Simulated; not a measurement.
# NaWF3: from a guess to a relaxed structure

Aim: relax a trial structure of NaWF3 and see where it ends.

Method: DFT PBE, scalar-relativistic, plane waves, PAW.

1 further run of the same task is left out (set aside as unsound or not needed).

## 1. The system as given

Symmetry: Pm-3m, No. 221, cubic system. Conventional cell: a = 4.323 Å, b = 4.323 Å, c = 4.323 Å, α = 90.00°, β = 90.00°, γ = 90.00°. Around Na (site symmetry m-3m) lie 6 F at 2.16 Å. Around W (site symmetry m-3m) lie 12 F at 3.06 Å. Around F (site symmetry 4/mmm) lie 2 Na at 2.16 Å and 4 W at 3.06 Å.

Coordinates:

```
Na W F
1.0
     4.32296    0.00000    0.00000
     0.00000    4.32296    0.00000
     0.00000    0.00000    4.32296
Na W F
1 1 3
Direct
  0.50000 0.50000 0.50000
  0.00000 0.00000 0.00000
  0.00000 0.50000 0.50000
  0.50000 0.00000 0.50000
  0.50000 0.50000 0.00000
```

The cell is invented: random cell by space group and Wyckoff sites (Pm-3m, No. 221). Its size is a rough estimate.

## 2. Probe: one point on a coarse mesh

input.yaml reads:

```yaml
crystal:
  lattice:
    - [4.32296374, 0.0, 0.0]
    - [0.0, 4.32296374, 0.0]
    - [0.0, 0.0, 4.32296374]
  atoms:
    - { symbol: Na, position: [0.5, 0.5, 0.5] }
    - { symbol: W, position: [0.0, 0.0, 0.0] }
    - { symbol: F, position: [0.0, 0.5, 0.5] }
    - { symbol: F, position: [0.5, 0.0, 0.5] }
    - { symbol: F, position: [0.5, 0.5, 0.0] }
basis:
  ecutwfc: 420
kpoints:
  mp_grid: { grid: [4, 4, 4] }
hamiltonian:
  xc: pbe
scf:
  occupations: { method: gaussian, width: 0.1 }
  lower_state_search: "off"
output:
  forces: true
  stress: true
  eigenvalues: true
```

Run with:

```sh
$ dft run input.yaml --threads 1 --pin off --max-ram 2048MiB --backend cpu --events-out ev --progress --plain --runs-dir out
```

Log, cut to the lines that bear on the results:

```text
[...]
SCF converged after 8 iterations
Free energy (F): -14289.266209 eV
[...]
E sigma→0 (E₀):  -14289.228271 eV
Entropy (-TS):   -0.075875 eV (-15.175 meV/atom)
Fermi energy:    5.166316 eV
[...]
--- Forces (eV/Å), atoms counted from 1 ---
  atom   1  Na     0.00000000    -0.00000000     0.00000000
  atom   2  W     -0.00000000     0.00000000     0.00000000
  atom   3  F      0.00000000    -0.00000000     0.00000000
  atom   4  F      0.00000000    -0.00000000     0.00000000
  atom   5  F      0.00000000    -0.00000000     0.00000000
[...]
--- Stress (GPa, compression-positive) ---
      -11.064797       0.000000       0.000000
        0.000000     -11.064797      -0.000000
        0.000000      -0.000000     -11.064797
  P = ⅓ Tr σ = -11.0648 GPa (-110.648 kbar)
--- Band table (eV; the first three rows and the last of 10) ---
  k-point 0: bands = ["-70.0857", "-43.3338", "-34.2185", "-34.2185", "-34.2185", "-16.9237", "-16.5949", "-16.5949", "-15.3056", "-15.3056", "-15.3056", "1.0913", "1.0913", "1.0913", "1.9330", "1.9330", "1.9330", "2.3970", "2.3970", "2.3970", "3.8847", "4.4651", "4.4651", "5.1362", [...]
[...]
```

It took 1.4 s on 1 thread of Arm Neoverse V2, shared host; peak memory 0.3 GiB.

Read-out: pressure -11.1 GPa, largest force 0.00 eV/Å, gap on this mesh none (metal). A guess like this is first relaxed loosely on the coarse mesh.

(Continued in part 2 of 3.)
